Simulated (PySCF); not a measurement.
# C₆H₁₃N: runs on many settings, part 2 of 3

PySCF 2.14.0. Atoms count from 0.

### Step 4. J couplings: wB97X-D/6-31G-J in benzene

The job: settings as JSON, then the geometry in Å.

```
{"job": {"kind": "j", "xc": "wB97X-D", "basis": "6-31G-J", "solvent": "benzene"}, "charge": 0, "multiplicity": 1}
C     -2.322246     1.069647     0.888720
N     -1.602966     0.057972     1.022007
C     -0.892909    -0.489790    -0.099223
C     -1.395752    -1.918404    -0.313792
C      0.605851    -0.487023     0.227223
C      1.180212     0.924566     0.315368
C      2.671972     0.906842     0.624049
H     -2.465281     1.609755    -0.056322
H     -2.846118     1.451670     1.753242
H     -1.065310     0.101231    -1.019326
H     -1.275024    -2.487786     0.603677
H     -0.834259    -2.398821    -1.110908
H     -2.450300    -1.911339    -0.580757
H      1.132969    -1.046425    -0.548344
H      0.751143    -0.998381     1.179960
H      0.652062     1.476482     1.095947
H      1.012964     1.444072    -0.631907
H      3.217928     0.378061    -0.154615
H      2.859166     0.407915     1.572078
H      3.060749     1.920435     0.687466
```

With the program's defaults for keys left out, this is: wB97X-D/6-31G-J indirect spin-spin coupling, non-relativistic, IEF-PCM benzene.

What it wrote:

```text
coarse grid: 15640 points
cycle   1  E = -291.0952021686  dE =  9.214e-01  |g| = 3.717e-01  |ddm| = 3.711e+00
cycle   2  E = -291.1012929174  dE = -6.091e-03  |g| = 3.839e-01  |ddm| = 6.700e-01
cycle   3  E = -291.1320090721  dE = -3.072e-02  |g| = 5.477e-02  |ddm| = 3.370e-01
cycle   4  E = -291.1326121370  dE = -6.031e-04  |g| = 2.752e-02  |ddm| = 6.515e-02
cycle   5  E = -291.1327831721  dE = -1.710e-04  |g| = 2.003e-03  |ddm| = 2.923e-02
cycle   6  E = -291.1327854444  dE = -2.272e-06  |g| = 9.566e-04  |ddm| = 7.381e-03
final grid: 148080 points
cycle   7  E = -291.0718690048  dE = -4.084e-04  |g| = 7.613e-03  |ddm| = 5.542e-02
cycle   8  E = -291.0718742947  dE = -5.290e-06  |g| = 4.273e-03  |ddm| = 9.252e-03
cycle   9  E = -291.0718779534  dE = -3.659e-06  |g| = 1.669e-03  |ddm| = 4.928e-03
cycle  10  E = -291.0718785073  dE = -5.538e-07  |g| = 5.761e-04  |ddm| = 1.725e-03
cycle  11  E = -291.0718785808  dE = -7.358e-08  |g| = 6.184e-05  |ddm| = 4.950e-04
cycle  12  E = -291.0718785823  dE = -1.510e-09  |g| = 2.411e-05  |ddm| = 1.871e-04
cycle  13  E = -291.0718785825  dE = -1.847e-10  |g| = 4.001e-06  |ddm| = 4.703e-05
converged SCF energy = -291.0718785825

Indirect spin-spin couplings (Hz)
  i      j    bonds     total        FC       PSO       DSO        SD
  0 C    1 N    1     -3.616   -10.343     8.667    -0.076    -1.864
  0 C    2 C    2     -2.964    -2.392    -0.528    -0.044         -
  0 C    3 C    3      3.843     3.783     0.128    -0.068         -
  0 C    4 C    3      3.918     3.868     0.111    -0.061         -
  0 C    5 C    4     -0.227    -0.239     0.009     0.003         -
  0 C    6 C    5      0.152     0.166     0.025    -0.039         -
  0 C    7 H    1    144.893   144.242    -0.208     0.859         -
  0 C    8 H    1    170.623   169.952    -0.134     0.804         -
  0 C    9 H    3      9.842    10.250    -0.501     0.094         -
  0 C   10 H    4     -0.382    -0.254     0.197    -0.325         -
  0 C   11 H    4      0.446     0.653     0.180    -0.387         -
  0 C   12 H    4     -0.350    -0.320     0.025    -0.055         -
  0 C   13 H    4      0.599     0.805     0.187    -0.394         -
  0 C   14 H    4     -0.368    -0.244     0.184    -0.308         -
  0 C   15 H    5      0.506     0.300    -0.036     0.242         -
  1 N    2 C    1      6.074     5.486     1.160    -0.121    -0.451
  1 N    3 C    2     -3.429    -3.574     0.091    -0.015     0.070
  1 N    4 C    2     -3.182    -3.308     0.079    -0.023     0.070
  1 N    5 C    3     -0.764    -0.764     0.004    -0.017     0.013
  1 N    7 H    2      4.502     2.423     1.800     0.220     0.059
  1 N    8 H    2    -10.917   -12.752     1.648     0.189    -0.003
  1 N    9 H    2      1.581     1.096     0.419     0.036     0.030
  1 N   10 H    3     -1.875    -1.903     0.094    -0.073     0.007
  1 N   11 H    3     -5.972    -6.138     0.019     0.165    -0.017
  1 N   12 H    3     -0.915    -0.893    -0.055    -0.040     0.074
  1 N   13 H    3     -4.923    -5.084     0.025     0.155    -0.019
  1 N   14 H    3     -2.020    -2.016     0.094    -0.099     0.001
  1 N   15 H    4     -0.182     0.036    -0.116    -0.174     0.072
  2 C    3 C    1     33.059    33.020    -0.196     0.236         -
  2 C    4 C    1     32.666    32.806    -0.414     0.274         -
  2 C    5 C    2     -0.745    -0.666    -0.128     0.049         -
  2 C    6 C    3      5.613     5.667    -0.009    -0.045         -
  2 C    7 H    3     12.376    12.593    -0.310     0.094         -
  2 C    8 H    3     16.526    17.022     0.030    -0.526         -
  2 C    9 H    1    122.528   120.613     0.582     1.334         -
  2 C   10 H    2     -5.424    -5.516     0.099    -0.007         -
  2 C   11 H    2     -1.806    -1.914     0.124    -0.016         -
  2 C   12 H    2     -4.335    -4.362     0.053    -0.027         -
  2 C   13 H    2     -1.894    -2.023     0.056     0.073         -
  2 C   14 H    2     -5.006    -5.136     0.054     0.077         -
  2 C   15 H    3      1.824     1.772    -0.083     0.135         -
  2 C   16 H    3      2.737     2.645    -0.085     0.177         -
  2 C   17 H    4     -0.303    -0.230     0.069    -0.142         -
  2 C   18 H    4     -0.368    -0.297     0.087    -0.157         -
  2 C   19 H    4      0.905     1.023     0.110    -0.227         -
  3 C    4 C    2     -0.206    -0.108    -0.123     0.025         -
  3 C    5 C    3      4.340     4.391     0.004    -0.056         -
  3 C    7 H    4     -1.439    -1.342     0.076    -0.173         -
  3 C    8 H    4     -1.813    -1.637     0.135    -0.311         -
  3 C    9 H    2     -0.863    -0.848     0.062    -0.077         -
  3 C   10 H    1    120.698   118.810     1.072     0.816         -
  3 C   11 H    1    117.059   115.054     1.215     0.790         -
  3 C   12 H    1    118.248   116.254     1.203     0.791         -
  3 C   13 H    3      3.390     3.286    -0.002     0.105         -
  3 C   14 H    3      2.063     2.009     0.006     0.048         -
  3 C   15 H    4     -0.505    -0.391     0.133    -0.247         -
  3 C   16 H    4     -0.397    -0.321     0.116    -0.192         -
  4 C    5 C    1     29.623    29.680    -0.289     0.231         -
  4 C    6 C    2      0.266     0.388    -0.138     0.016         -
  4 C    7 H    4     -1.232    -1.153     0.079    -0.158         -
  4 C    8 H    4     -1.499    -1.330     0.124    -0.293         -
  4 C    9 H    2     -0.870    -0.941     0.043     0.028         -
  4 C   10 H    3      2.580     2.519    -0.025     0.086         -
  4 C   11 H    3      2.780     2.706    -0.028     0.102         -
  4 C   12 H    3      9.402     9.631     0.161    -0.391         -
  4 C   13 H    1    119.119   117.018     1.007     1.094         -
  4 C   14 H    1    122.096   120.111     0.868     1.117         -
  4 C   15 H    2     -4.042    -4.143     0.111    -0.011         -
  4 C   16 H    2     -3.701    -3.743     0.080    -0.037         -
  4 C   17 H    3      2.622     2.560    -0.007     0.070         -
  4 C   18 H    3      2.799     2.737    -0.014     0.076         -
  4 C   19 H    3     10.849    11.081     0.154    -0.386         -
  5 C    6 C    1     28.699    28.427     0.091     0.180         -
  5 C    9 H    3      4.019     3.859    -0.001     0.161         -
  5 C   10 H    4     -0.339    -0.249     0.117    -0.206         -
  5 C   12 H    4      1.088     1.223     0.142    -0.276         -
  5 C   13 H    2     -3.580    -3.641     0.118    -0.057         -
  5 C   14 H    2     -3.417    -3.498     0.121    -0.041         -
  5 C   15 H    1    120.059   117.994     1.025     1.040         -
  5 C   16 H    1    117.107   114.972     1.117     1.017         -
  5 C   17 H    2     -4.101    -4.152     0.206    -0.155         -
  5 C   18 H    2     -4.059    -4.124     0.217    -0.151         -
  5 C   19 H    2     -3.218    -3.247     0.198    -0.169         -
  6 C    9 H    4     -0.392    -0.323     0.112    -0.181         -
  6 C   13 H    3      2.747     2.685     0.021     0.041         -
  6 C   14 H    3      2.475     2.415     0.017     0.042         -
  6 C   15 H    2     -3.661    -3.683     0.184    -0.162         -
  6 C   16 H    2     -3.584    -3.600     0.190    -0.174         -
  6 C   17 H    1    116.806   114.792     1.282     0.732         -
  6 C   18 H    1    116.988   114.993     1.263     0.732         -
  6 C   19 H    1    116.156   114.132     1.323     0.701         -
  7 H    8 H    2     11.548    13.390     1.253    -3.095         -
  7 H    9 H    4      0.801    -0.210    -1.076     2.087         -
  7 H   10 H    5     -0.760     0.069     0.479    -1.309         -
  7 H   11 H    5     -0.916    -0.345     0.371    -0.942         -
  7 H   13 H    5     -0.718    -0.134     0.404    -0.989         -
  7 H   14 H    5     -0.728     0.082     0.482    -1.292         -
  7 H   15 H    6      0.253     0.067    -0.270     0.456         -
  7 H   16 H    6      0.370     0.022    -0.346     0.693         -
  7 H   17 H    7     -0.349    -0.019     0.271    -0.602         -
  7 H   18 H    7     -0.376     0.001     0.290    -0.667         -
  7 H   19 H    7     -0.220    -0.022     0.162    -0.360         -
  8 H    9 H    4     -2.329    -1.043     0.474    -1.760         -
  8 H   10 H    5     -0.571     0.066     0.290    -0.926         -
  8 H   11 H    5     -0.901    -0.002     0.563    -1.462         -
  8 H   12 H    5     -0.293     0.241     0.220    -0.754         -
  8 H   13 H    5     -0.745     0.154     0.583    -1.481         -
  8 H   14 H    5     -0.538     0.069     0.265    -0.872         -
  8 H   16 H    6     -0.492    -0.009     0.242    -0.725         -
  8 H   17 H    7     -0.508    -0.026     0.348    -0.829         -
  8 H   18 H    7     -0.275     0.002     0.175    -0.453         -
  8 H   19 H    7     -0.313    -0.029     0.195    -0.478         -
  9 H   10 H    3     10.058    11.647     1.017    -2.606         -
  9 H   11 H    3      1.756     1.922     0.021    -0.187         -
  9 H   12 H    3      4.344     4.445    -0.040    -0.061         -
  9 H   13 H    3      1.542     1.628    -0.003    -0.083         -
  9 H   14 H    3      8.605    10.105     0.997    -2.497         -
  9 H   15 H    4     -0.325    -0.224    -0.010    -0.091         -
  9 H   16 H    4      0.743    -0.240    -0.889     1.872         -
  9 H   17 H    5     -0.208     0.006     0.211    -0.425         -
  9 H   18 H    5     -0.467     0.068     0.493    -1.028         -
  9 H   19 H    5     -0.480    -0.114     0.349    -0.715         -
 10 H   11 H    2    -14.180   -12.823     1.001    -2.358         -
 10 H   12 H    2    -14.371   -13.075     0.984    -2.280         -
 10 H   13 H    4     -0.483    -0.292     0.047    -0.238         -
 10 H   14 H    4      0.643    -0.144    -0.696     1.483         -
 10 H   15 H    5     -0.343     0.021     0.337    -0.700         -
 10 H   16 H    5     -0.451     0.138     0.534    -1.123         -
 10 H   17 H    6     -0.209     0.004     0.237    -0.449         -
 10 H   19 H    6     -0.381     0.033     0.380    -0.795         -
 11 H   12 H    2    -14.015   -12.664     1.041    -2.392         -
 11 H   13 H    4      0.751    -0.129    -0.835     1.714         -
 11 H   14 H    4     -0.552    -0.267     0.135    -0.420         -
 11 H   15 H    5     -0.560     0.031     0.525    -1.117         -
 11 H   18 H    6     -0.222    -0.000     0.239    -0.461         -
 11 H   19 H    6     -0.358     0.032     0.355    -0.745         -
 12 H   13 H    4     -0.633     0.167     0.574    -1.374         -
 12 H   14 H    4     -1.191    -0.356     0.624    -1.458         -
 12 H   15 H    5     -0.632    -0.092     0.493    -1.033         -
 12 H   16 H    5     -0.536    -0.113     0.400    -0.823         -
 12 H   17 H    6     -0.385     0.009     0.367    -0.761         -
 12 H   18 H    6     -0.385     0.039     0.393    -0.817         -
 12 H   19 H    6     -0.190     0.274     0.420    -0.885         -
 13 H   14 H    2    -13.696   -12.840     0.777    -1.634         -
 13 H   15 H    3     11.421    13.012     0.981    -2.572         -
 13 H   16 H    3      3.637     3.803     0.001    -0.166         -
 13 H   17 H    4      0.488    -0.228    -0.704     1.419         -
 13 H   18 H    4     -0.515    -0.219     0.088    -0.384         -
 13 H   19 H    4     -1.097    -0.242     0.570    -1.426         -
 14 H   15 H    3      4.024     4.094    -0.076     0.006         -
 14 H   16 H    3     10.978    12.574     0.989    -2.585         -
 14 H   17 H    4     -0.541    -0.224     0.099    -0.415         -
 14 H   18 H    4      0.507    -0.223    -0.723     1.453         -
 14 H   19 H    4     -1.108    -0.268     0.553    -1.392         -
 15 H   16 H    2    -13.506   -12.585     0.778    -1.699         -
 15 H   17 H    3     12.614    14.314     1.010    -2.711         -
 15 H   18 H    3      3.669     3.960     0.050    -0.341         -
 15 H   19 H    3      3.377     3.680     0.027    -0.330         -
 16 H   17 H    3      3.734     4.057     0.075    -0.398         -
 16 H   18 H    3     12.390    14.112     1.028    -2.750         -
 16 H   19 H    3      3.169     3.504     0.050    -0.386         -
 17 H   18 H    2    -14.034   -12.625     1.026    -2.435         -
 17 H   19 H    2    -14.433   -12.984     1.082    -2.530         -
 18 H   19 H    2    -14.577   -13.127     1.077    -2.527         -
```

Run time: 36 s. Hardware: 1 thread of Arm Neoverse V1, shared host; peak memory 0.91 GiB.

A choice of the couplings up to four bonds, sorted by the number of bonds, with means over like pairs; isotopes 13C, 1H, 15N:

| pair | bonds | J (Hz) | Fermi contact (Hz) | dihedral (°) |
| --- | --- | --- | --- | --- |
| C0–H8 | 1 | 170.6 | 170.0 | – |
| C0–H7 | 1 | 144.9 | 144.2 | – |
| C2–H9 | 1 | 122.5 | 120.6 | – |
| C4–H14 | 1 | 122.1 | 120.1 | – |
| C5–H15 | 1 | 120.1 | 118.0 | – |
| C4–H13 | 1 | 119.1 | 117.0 | – |
| C3–H10 | 1 | 118.7 | 116.7 | – |
| C5–H16 | 1 | 117.1 | 115.0 | – |
| C6–H17 | 1 | 116.6 | 114.6 | – |
| H17–H18 | 2 | -14.3 | -12.9 | – |
| H10–H11 | 2 | -14.2 | -12.9 | – |
| H13–H14 | 2 | -13.7 | -12.8 | – |
| H15–H16 | 2 | -13.5 | -12.6 | – |
| H7–H8 | 2 | 11.5 | 13.4 | – |
| N1–H8 | 2 | -10.9 | -12.8 | – |
| C2–H14 | 2 | -5.0 | -5.1 | – |
| N1–H7 | 2 | 4.5 | 2.4 | – |
| C4–H15 | 2 | -4.0 | -4.1 | – |
| C2–H8 | 3 | 16.5 | 17.0 | 180 |
| C2–H7 | 3 | 12.4 | 12.6 | 0 |
| H13–H15 | 3 | 11.4 | 13.0 | -180 |
| H14–H16 | 3 | 11.0 | 12.6 | -179 |
| C0–H9 | 3 | 9.8 | 10.2 | 1 |
| H9–H14 | 3 | 8.6 | 10.1 | 175 |
| H15–H17 | 3 | 6.6 | 7.3 | – |
| H16–H17 | 3 | 6.4 | 7.2 | – |
| C2–C6 | 3 | 5.6 | 5.7 | -179 |
| H8–H9 | 4 | -2.3 | -1.0 | – |
| C3–H8 | 4 | -1.8 | -1.6 | – |
| C4–H8 | 4 | -1.5 | -1.3 | – |
| C3–H7 | 4 | -1.4 | -1.3 | – |
| C4–H7 | 4 | -1.2 | -1.2 | – |

The spin-dipole term was solved for some atoms only; pairs without it lack that part.

Quadrupole couplings from the field gradients of the same density:

| atom | isotope | eQq/h (MHz) | η |
| --- | --- | --- | --- |
| N1 | 14N | -5.399 | 0.45 |

Joined with the shifts from before (PBE0/pcSseg-1, unscaled), the couplings predict the line list below for 600 MHz.

¹H NMR δ 7.72 (d, J = 11.5 Hz, 1H), 7.20 (dd, J = 11.5, 2.3 Hz, 1H), 2.77 (m, 1H), 1.60 (m, 1H), 1.31 (d, J = 5.4 Hz, 3H), 1.27 (m, 1H), 1.19 (m, 1H), 1.00 (t, J = 6.5 Hz, 3H), 0.88 (m, 1H).

### Step 5. Shielding tensors: PBE0/6-311G**

Same as in step 4 but for these lines:

```diff
@@ -1,2 +1,2 @@
-{"job": {"kind": "j", "xc": "wB97X-D", "basis": "6-31G-J", "solvent": "benzene"}, "charge": 0, "multiplicity": 1}
+{"job": {"kind": "nmr", "xc": "PBE0", "basis": "6-311G**", "pop": false}, "charge": 0, "multiplicity": 1}
 C     -2.322246     1.069647     0.888720
```

With the program's defaults for keys left out, this is: GIAO PBE0/6-311G** NMR shielding, non-relativistic, gas phase.

What it wrote:

```text
coarse grid: 15640 points
cycle   1  E = -290.8610290380  dE =  6.066e-01  |g| = 4.693e-01  |ddm| = 3.234e+00
cycle   2  E = -290.8224068543  dE =  3.862e-02  |g| = 6.314e-01  |ddm| = 9.078e-01
cycle   3  E = -290.9170809570  dE = -9.467e-02  |g| = 1.407e-01  |ddm| = 5.500e-01
cycle   4  E = -290.9209906700  dE = -3.910e-03  |g| = 4.127e-02  |ddm| = 1.013e-01
cycle   5  E = -290.9213506715  dE = -3.600e-04  |g| = 6.912e-03  |ddm| = 3.199e-02
cycle   6  E = -290.9213615451  dE = -1.087e-05  |g| = 2.024e-03  |ddm| = 7.610e-03
cycle   7  E = -290.9213625267  dE = -9.816e-07  |g| = 3.546e-04  |ddm| = 1.751e-03
final grid: 148080 points
cycle   8  E = -290.9115783643  dE = -6.218e-05  |g| = 9.296e-03  |ddm| = 3.940e-02
cycle   9  E = -290.9115717402  dE =  6.624e-06  |g| = 1.059e-02  |ddm| = 1.553e-02
cycle  10  E = -290.9115996552  dE = -2.792e-05  |g| = 1.991e-03  |ddm| = 8.791e-03
cycle  11  E = -290.9116005229  dE = -8.677e-07  |g| = 3.468e-04  |ddm| = 1.381e-03
cycle  12  E = -290.9116005446  dE = -2.165e-08  |g| = 1.195e-04  |ddm| = 3.023e-04
cycle  13  E = -290.9116005480  dE = -3.385e-09  |g| = 2.194e-05  |ddm| = 1.214e-04
cycle  14  E = -290.9116005481  dE = -1.049e-10  |g| = 5.088e-06  |ddm| = 2.023e-05
converged SCF energy = -290.9116005481

GIAO shielding tensors (ppm)
atom      isotropic    diamagn.    paramagn.     s11        s22        s33       span
  0 C       39.635     254.431    -214.797    -58.161     56.163    120.903    179.064
  1 N     -149.423     324.147    -473.571   -501.292   -178.919    231.942    733.233
  2 C      116.746     246.693    -129.947    100.235    107.752    142.252     42.017
  3 C      163.736     245.259     -81.522    144.097    158.093    189.018     44.921
  4 C      146.255     246.729    -100.474    127.776    139.470    171.518     43.743
  5 C      164.717     245.876     -81.159    152.218    167.689    174.243     22.025
  6 C      174.015     243.671     -69.656    163.498    166.742    191.804     28.306
  7 H       24.198      32.019      -7.821     20.612     24.643     27.340      6.727
  8 H       24.842      29.828      -4.986     23.465     24.020     27.042      3.576
  9 H       29.024      34.277      -5.254     25.983     29.833     31.255      5.273
 10 H       30.453      30.050       0.403     27.051     29.183     35.127      8.076
 11 H       30.891      30.389       0.501     26.934     29.302     36.437      9.503
 12 H       31.075      29.841       1.234     26.841     28.832     37.553     10.712
 13 H       30.615      33.604      -2.989     26.106     31.985     33.753      7.647
 14 H       30.354      33.146      -2.792     26.455     31.214     33.393      6.939
 15 H       30.794      32.646      -1.852     25.121     32.118     35.142     10.020
 16 H       31.055      32.750      -1.695     26.004     31.292     35.869      9.864
 17 H       31.179      29.391       1.789     27.088     29.496     36.954      9.867
 18 H       31.230      29.259       1.971     27.122     29.520     37.048      9.927
 19 H       30.888      28.586       2.302     26.215     28.295     38.155     11.941
```

It took 26 s on 1 thread of Arm Neoverse V1, shared host; peak memory 1.1 GiB.

In short: δ C0 150.8, C2 73.6, C4 44.1, C3 26.6, H7 7.88, H8 7.24 ppm.

(Continued in part 3 of 3.)
